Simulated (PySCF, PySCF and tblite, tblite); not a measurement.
**C6H12Se: telling isomers apart by computed NMR**

Can the signals of one isomer of C6H12Se be assigned among several candidates?

Computed with tblite 0.8.0 (tight binding) and PySCF 2.14.0 (DFT, with response routines of our own); each step states its level. Atoms count from 0 throughout.

## (1) The starting structure

19 atoms, charge 0, multiplicity 1; geometry from: UFF geometry. This is the first candidate.

Bonds of the start (Å): C0–C1 1.51, C0–H7 1.12, C0–H8 1.11, C0–H9 1.12, C1–C2 1.53, C1–H10 1.12, C1–Se6 1.95, C2–C3 1.51, C2–H11 1.11, C2–H12 1.12, C3–C4 1.54, C3–H13 1.11, C3–H14 1.12, C4–C5 1.54, C4–H15 1.11, C4–Se6 1.95, C5–H16 1.11, C5–H17 1.10, C5–H18 1.12.

## (2) GFN2-xTB relaxation, isomer A, conformer 1

The job: settings as JSON, then the geometry in Å.

```
{"job": {"xc": "GFN2-xTB", "basis": "xTB", "kind": "relax"}, "charge": 0, "multiplicity": 1}
C     -2.442200     0.001400    -0.867600
C     -1.390000    -0.065200     0.214100
C     -0.368500     1.067900     0.118300
C      0.877600     0.667800     0.861900
C      1.248900    -0.771800     0.477100
C      2.142600    -0.803400    -0.770800
Se    -0.399100    -1.741400     0.102200
H     -2.992700     0.972700    -0.794300
H     -1.981500    -0.082900    -1.871400
H     -3.182000    -0.826400    -0.733700
H     -1.880700    -0.032000     1.218300
H     -0.119400     1.260300    -0.947300
H     -0.804700     2.006000     0.557200
H      1.710800     1.373600     0.666700
H      0.661000     0.695300     1.963900
H      1.781200    -1.263500     1.322100
H      2.394500    -1.851400    -1.022200
H      1.638200    -0.338700    -1.636700
H      3.096400    -0.259100    -0.561300
```

The run is started by

```bash
OMP_NUM_THREADS=1 python ens_run.py task.json out
```

The driver reads the study from task.json and runs its stages one after another.

Log:

```text
step      E/eV     max force
  0    -602.49068    1.262
  1    -602.61083    0.672
  2    -602.64339    0.257
  3    -602.64945    0.201
  4    -602.65348    0.161
  5    -602.65731    0.142
  6    -602.66078    0.143
  7    -602.66314    0.108
  8    -602.66514    0.114
  9    -602.66689    0.098
 10    -602.66826    0.078
 11    -602.66933    0.069
 12    -602.67040    0.096
 13    -602.67157    0.108
 14    -602.67269    0.071
 15    -602.67355    0.072
 16    -602.67423    0.074
 17    -602.67488    0.072
 18    -602.67547    0.059
 19    -602.67599    0.055
 20    -602.67654    0.068
 21    -602.67726    0.086
 22    -602.67811    0.094
 23    -602.67882    0.059
 24    -602.67925    0.061
 25    -602.67959    0.054
 26    -602.68000    0.066
 27    -602.68043    0.063
 28    -602.68074    0.033
 29    -602.68074    0.033
 30    -602.68085    0.026
 31    -602.68104    0.022
 32    -602.68109    0.022
 33    -602.68117    0.019
 34    -602.68121    0.018
 35    -602.68127    0.016
 36    -602.68132    0.020
 37    -602.68136    0.015
 38    -602.68139    0.010
 39    -602.68141    0.009
 40    -602.68142    0.012
 41    -602.68144    0.013
 42    -602.68146    0.009
 43    -602.68147    0.008
 44    -602.68148    0.008
 45    -602.68149    0.009
 46    -602.68150    0.006
 47    -602.68151    0.006
 48    -602.68152    0.006
 49    -602.68152    0.008
 50    -602.68153    0.007
 51    -602.68154    0.007
 52    -602.68154    0.007
 53    -602.68155    0.006
 54    -602.68156    0.008
 55    -602.68156    0.006
 56    -602.68157    0.008
 57    -602.68158    0.007
 58    -602.68158    0.005
 59    -602.68158    0.004
 60    -602.68159    0.004
```

Hardware: 1 thread of Arm Neoverse V2, shared host.

The energy fell by 0.191 eV, and the atoms moved 0.08 Å (root mean square).

## (3) Shieldings, isomer A, conformer 1: PBE0/pcSseg-1

The job: settings as JSON, then the geometry in Å.

```
{"job": {"xc": "PBE0", "basis": "pcSseg-1", "kind": "nmr", "pop": true}, "charge": 0, "multiplicity": 1}
C     -2.478833     0.014205    -0.854814
C     -1.410638    -0.030362     0.219821
C     -0.345913     1.047324     0.076692
C      0.861708     0.637215     0.910417
C      1.302528    -0.758621     0.479797
C      2.156752    -0.768339    -0.776273
Se    -0.401830    -1.761561     0.188194
H     -3.014203     0.961755    -0.807942
H     -2.031488    -0.084956    -1.841929
H     -3.193648    -0.795161    -0.718455
H     -1.870798     0.021623     1.211899
H     -0.058148     1.142044    -0.972467
H     -0.740985     2.010067     0.407187
H      1.684918     1.343659     0.788417
H      0.577215     0.621040     1.965418
H      1.832095    -1.271589     1.287053
H      2.385502    -1.791239    -1.069180
H      1.642331    -0.284817    -1.603360
H      3.093629    -0.243036    -0.594035
```

Log:

```text
coarse grid: 68080 points
cycle   1  E = -2636.5185758030  dE = -3.664e-01  |g| = 7.402e-01  |ddm| = 3.910e+00
cycle   2  E = -2636.5201399412  dE = -1.564e-03  |g| = 5.302e-01  |ddm| = 6.903e-01
cycle   3  E = -2636.5615124970  dE = -4.137e-02  |g| = 1.457e-01  |ddm| = 4.755e-01
cycle   4  E = -2636.5663866328  dE = -4.874e-03  |g| = 4.546e-02  |ddm| = 2.053e-01
cycle   5  E = -2636.5669553083  dE = -5.687e-04  |g| = 1.025e-02  |ddm| = 5.503e-02
cycle   6  E = -2636.5669766346  dE = -2.133e-05  |g| = 1.100e-03  |ddm| = 8.737e-03
cycle   7  E = -2636.5669769278  dE = -2.932e-07  |g| = 3.753e-04  |ddm| = 2.145e-03
final grid: 144792 points
cycle   8  E = -2636.5669832089  dE = -9.252e-08  |g| = 4.122e-04  |ddm| = 2.606e-03
cycle   9  E = -2636.5669831926  dE =  1.622e-08  |g| = 4.864e-04  |ddm| = 9.273e-04
cycle  10  E = -2636.5669832501  dE = -5.744e-08  |g| = 5.798e-05  |ddm| = 4.735e-04
cycle  11  E = -2636.5669832509  dE = -8.054e-10  |g| = 1.225e-05  |ddm| = 7.138e-05
converged SCF energy = -2636.5669832509

GIAO shielding tensors (ppm)
atom      isotropic    diamagn.    paramagn.     s11        s22        s33       span
  0 C      162.679     244.671     -81.991    143.808    158.792    185.438     41.630
  1 C      132.917     246.938    -114.020     87.350    152.200    159.202     71.852
  2 C      145.436     248.233    -102.797    114.009    148.603    173.695     59.686
  3 C      143.550     247.830    -104.281    114.269    151.323    165.057     50.789
  4 C      134.681     247.110    -112.429     96.050    144.686    163.305     67.255
  5 C      158.305     246.583     -88.278    133.349    153.418    188.149     54.801
  6 Se    1322.004    2999.459   -1677.455    855.002   1143.812   1967.199   1112.198
  7 H       30.124      27.996       2.128     25.021     27.093     38.259     13.238
  8 H       30.433      29.032       1.401     26.331     29.391     35.578      9.248
  9 H       30.039      28.348       1.691     24.521     27.855     37.742     13.221
 10 H       27.902      31.640      -3.738     22.998     26.013     34.695     11.697
 11 H       30.011      31.651      -1.640     26.285     29.188     34.560      8.275
 12 H       29.766      30.888      -1.122     24.688     27.376     37.235     12.548
 13 H       29.964      30.995      -1.031     24.843     27.431     37.617     12.774
 14 H       29.621      31.302      -1.681     25.233     26.882     36.747     11.514
 15 H       28.085      31.406      -3.321     23.352     25.627     35.276     11.924
 16 H       30.217      29.245       0.972     25.172     28.312     37.167     11.994
 17 H       30.205      29.888       0.317     25.970     30.042     34.602      8.632
 18 H       30.476      28.846       1.629     25.285     26.902     39.240     13.955
```

Wall time 35 s (1 thread of Arm Neoverse V2, shared host).

Key values: HOMO -5.90 eV, LUMO 0.26 eV; dipole 1.94 D.

Orbitals, density, ELF and potential are computed afterwards from the orbital file.

Frontier orbitals at PBE0/pcSseg-1, with the share of their density that lies nearest to each atom:

```
orbital  energy (eV)                           lies on
   HOMO        -5.90                          Se6 80 %
   LUMO         0.26  Se6 46 %; C1, C4 about 13 % each
```

ELF in a plane through or near 6 of the atoms.

Values, 10 rows by 14 columns:
```
0.00 0.00 0.00 0.00 0.00 0.00 0.00 0.00 0.00 0.00 0.00 0.00 0.00 0.00
0.00 0.00 0.00 0.00 0.00 0.00 0.00 0.00 0.00 0.00 0.00 0.00 0.00 0.00
0.00 0.00 0.00 0.00 0.23 0.62 0.08 0.04 0.75 0.12 0.00 0.00 0.00 0.00
0.00 0.00 0.00 0.01 0.82 1.00 0.60 0.58 0.97 0.28 0.00 0.01 0.00 0.00
0.00 0.00 0.08 0.18 0.02 0.44 0.59 0.34 0.55 0.05 0.74 0.98 0.12 0.00
0.00 0.00 0.91 1.00 0.84 0.41 0.02 0.38 0.16 0.44 0.96 0.99 0.31 0.00
0.00 0.00 0.20 0.65 0.27 0.93 0.16 0.02 0.07 0.98 0.68 0.17 0.02 0.00
0.00 0.00 0.02 0.53 0.60 0.24 0.02 0.04 0.04 0.97 0.55 0.03 0.00 0.00
0.00 0.00 0.00 0.04 0.07 0.01 0.00 0.00 0.00 0.02 0.01 0.00 0.00 0.00
0.00 0.00 0.00 0.00 0.00 0.00 0.00 0.00 0.00 0.00 0.00 0.00 0.00 0.00
```
The map spans 11.6 Å across and 9.1 Å up, centred on the molecule. Atoms in the plane (x, y in Å): C2 (0.5, 0.8), C5 (-2.2, -0.9), H7 (3.2, 0.0), H8 (2.1, -1.4), H13 (-1.5, 1.6), H18 (-3.0, -0.4).

log10 of the density (e/Å³) in the same plane.

Ten even steps from ' ' (-4.0) to '@' (1.4):
```
                                                        
                                                        
                ....::::::..........                    
              ..::----------------::::..                
            ..::--==================--::..              
            ::--==++****++++++++**++==::....            
          ..::--++**######****####**++----::::..        
        ..::----++**##########%%##**++======----::      
      ..::--======++****####%%@@##**++++++++++==--..    
    ..::==++++**++++++******######******####**++--::    
    ..--==**########**++++++**********######**++--::    
    ..--==**####%%####**++==++++++**########**==--::    
    ..::==++**####%%##**++======++**######**++==--..    
    ..::--==++**####****==========**####**++==--::..    
      ..::--==++++++++==----------==++++====--::..      
        ::----======------::::::::--====----::..        
        ..::::------::::..........::::::::....          
            ............            ....                
                                                        
                                                        
```
The map spans 11.6 Å across and 9.1 Å up, centred on the molecule. Atoms in the plane (x, y in Å): C2 (0.5, 0.8), C5 (-2.2, -0.9), H7 (3.2, 0.0), H8 (2.1, -1.4), H13 (-1.5, 1.6), H18 (-3.0, -0.4).

On the surface of density 0.002 e/bohr³ the electrostatic potential runs from -1.15 V near Se6 to 0.69 V near H12.

## (4) Couplings, isomer A, conformer 1: B3LYP/6-31G*+pcJ-1

The job, as its differences from that of step 3:

```diff
@@ -1,2 +1,2 @@
-{"job": {"xc": "PBE0", "basis": "pcSseg-1", "kind": "nmr", "pop": true}, "charge": 0, "multiplicity": 1}
+{"job": {"xc": "B3LYP", "basis": {"default": "6-31G*", "H": "pcJ-1"}, "nuclei": ["H", "F", "P", "Si", "B"], "kind": "j"}, "charge": 0, "multiplicity": 1}
 C     -2.478833     0.014205    -0.854814
```

Log:

```text
coarse grid: 68080 points
cycle   1  E = -2637.1211132624  dE = -2.883e-01  |g| = 4.658e-01  |ddm| = 3.638e+00
cycle   2  E = -2637.1066526431  dE =  1.446e-02  |g| = 5.244e-01  |ddm| = 9.804e-01
cycle   3  E = -2637.1788138237  dE = -7.216e-02  |g| = 7.478e-02  |ddm| = 5.465e-01
cycle   4  E = -2637.1801597777  dE = -1.346e-03  |g| = 3.482e-02  |ddm| = 1.442e-01
cycle   5  E = -2637.1804712177  dE = -3.114e-04  |g| = 7.513e-03  |ddm| = 3.990e-02
cycle   6  E = -2637.1804801217  dE = -8.904e-06  |g| = 1.131e-03  |ddm| = 7.919e-03
final grid: 144792 points
cycle   7  E = -2637.1804702787  dE = -1.351e-07  |g| = 1.153e-03  |ddm| = 4.924e-03
cycle   8  E = -2637.1804701933  dE =  8.541e-08  |g| = 1.315e-03  |ddm| = 3.740e-03
cycle   9  E = -2637.1804706678  dE = -4.745e-07  |g| = 1.117e-04  |ddm| = 1.855e-03
cycle  10  E = -2637.1804706706  dE = -2.807e-09  |g| = 1.352e-05  |ddm| = 1.346e-04
cycle  11  E = -2637.1804706707  dE = -4.411e-11  |g| = 6.554e-06  |ddm| = 2.152e-05
converged SCF energy = -2637.1804706707

Indirect spin-spin couplings (Hz)
  i      j    bonds     total        FC       PSO       DSO        SD
  7 H    8 H    2    -13.342   -13.160     2.047    -2.230         -
  7 H    9 H    2    -13.993   -13.802     2.125    -2.317         -
  7 H   10 H    3      3.432     3.114     0.304     0.013         -
  7 H   13 H    5     -0.226    -0.008     0.673    -0.891         -
  7 H   14 H    5     -0.169    -0.010     0.538    -0.697         -
  7 H   15 H    5      0.515     1.147     0.851    -1.483         -
  7 H   16 H    6     -0.435    -0.001     0.609    -1.043         -
  7 H   18 H    6     -0.211     0.089     0.592    -0.892         -
  8 H    9 H    2    -13.558   -13.533     2.029    -2.054         -
  8 H   10 H    3     13.604    14.176     1.790    -2.362         -
  8 H   11 H    4      0.563    -0.345    -1.265     2.173         -
  8 H   12 H    4     -0.306    -0.247     0.563    -0.622         -
  8 H   13 H    5     -0.292    -0.071     0.603    -0.824         -
  8 H   14 H    5     -0.298     0.120     0.840    -1.258         -
  8 H   15 H    5     -0.698     0.132     0.750    -1.580         -
  8 H   16 H    6     -0.170    -0.004     0.048    -0.214         -
  8 H   17 H    6      0.484     0.017    -0.841     1.308         -
  8 H   18 H    6     -0.214    -0.009     0.360    -0.565         -
  9 H   10 H    3      4.525     4.069     0.184     0.273         -
  9 H   11 H    4     -0.218     0.071     0.963    -1.252         -
  9 H   12 H    4     -0.942    -0.619     1.008    -1.331         -
  9 H   14 H    5     -0.487    -0.106     0.662    -1.042         -
  9 H   15 H    5     -0.661     0.310     0.736    -1.708         -
  9 H   16 H    6     -0.570    -0.000     0.419    -0.989         -
  9 H   17 H    6     -0.296    -0.003     0.288    -0.581         -
  9 H   18 H    6     -0.493     0.002     0.679    -1.173         -
 10 H   11 H    3     12.058    12.602     1.664    -2.208         -
 10 H   12 H    3      5.856     5.321    -0.049     0.584         -
 10 H   13 H    4     -0.794    -0.507     1.004    -1.290         -
 10 H   14 H    4      0.636    -0.246    -0.994     1.875         -
 10 H   15 H    4     -0.718    -0.235     0.465    -0.948         -
 10 H   16 H    5     -0.933    -0.011     0.847    -1.769         -
 10 H   17 H    5     -0.504     0.055     0.736    -1.295         -
 10 H   18 H    5     -0.322     0.192     0.856    -1.370         -
 11 H   12 H    2    -12.917   -12.990     1.647    -1.573         -
 11 H   13 H    3      4.822     4.545     0.051     0.226         -
 11 H   14 H    3     14.489    15.090     1.748    -2.349         -
 11 H   15 H    4     -1.034    -0.551     1.133    -1.616         -
 11 H   16 H    5     -0.168    -0.102     0.411    -0.477         -
 11 H   17 H    5      1.027    -0.242    -2.191     3.459         -
 11 H   18 H    5      0.281     0.132     0.001     0.148         -
 12 H   13 H    3      1.877     1.791     0.296    -0.209         -
 12 H   14 H    3      5.142     4.868     0.110     0.164         -
 12 H   15 H    4     -0.181     0.242     1.197    -1.620         -
 12 H   16 H    5     -0.493    -0.012     1.016    -1.497         -
 12 H   17 H    5     -0.157    -0.091     0.491    -0.556         -
 12 H   18 H    5     -0.202     0.018     0.678    -0.899         -
 13 H   14 H    2    -12.865   -12.883     1.728    -1.710         -
 13 H   15 H    3      1.006     0.898     0.642    -0.535         -
 13 H   18 H    4      0.420    -0.201    -1.020     1.641         -
 14 H   15 H    3      8.373     7.672    -0.287     0.988         -
 14 H   16 H    4      1.137     1.604     1.177    -1.645         -
 14 H   17 H    4     -0.880    -0.470     1.144    -1.554         -
 14 H   18 H    4     -0.308    -0.095     0.788    -1.001         -
 15 H   16 H    3      4.734     4.273     0.224     0.237         -
 15 H   17 H    3     14.943    15.523     1.777    -2.357         -
 15 H   18 H    3      3.693     3.363     0.283     0.048         -
 16 H   17 H    2    -14.023   -14.052     1.955    -1.925         -
 16 H   18 H    2    -13.793   -13.623     2.091    -2.261         -
 17 H   18 H    2    -12.905   -12.759     1.977    -2.123         -
```

It took 50 s on 1 thread of Arm Neoverse V2, shared host.

Key values: HOMO -5.55 eV, LUMO 0.13 eV; dipole 1.97 D.

(Continued in part 2 of 4.)
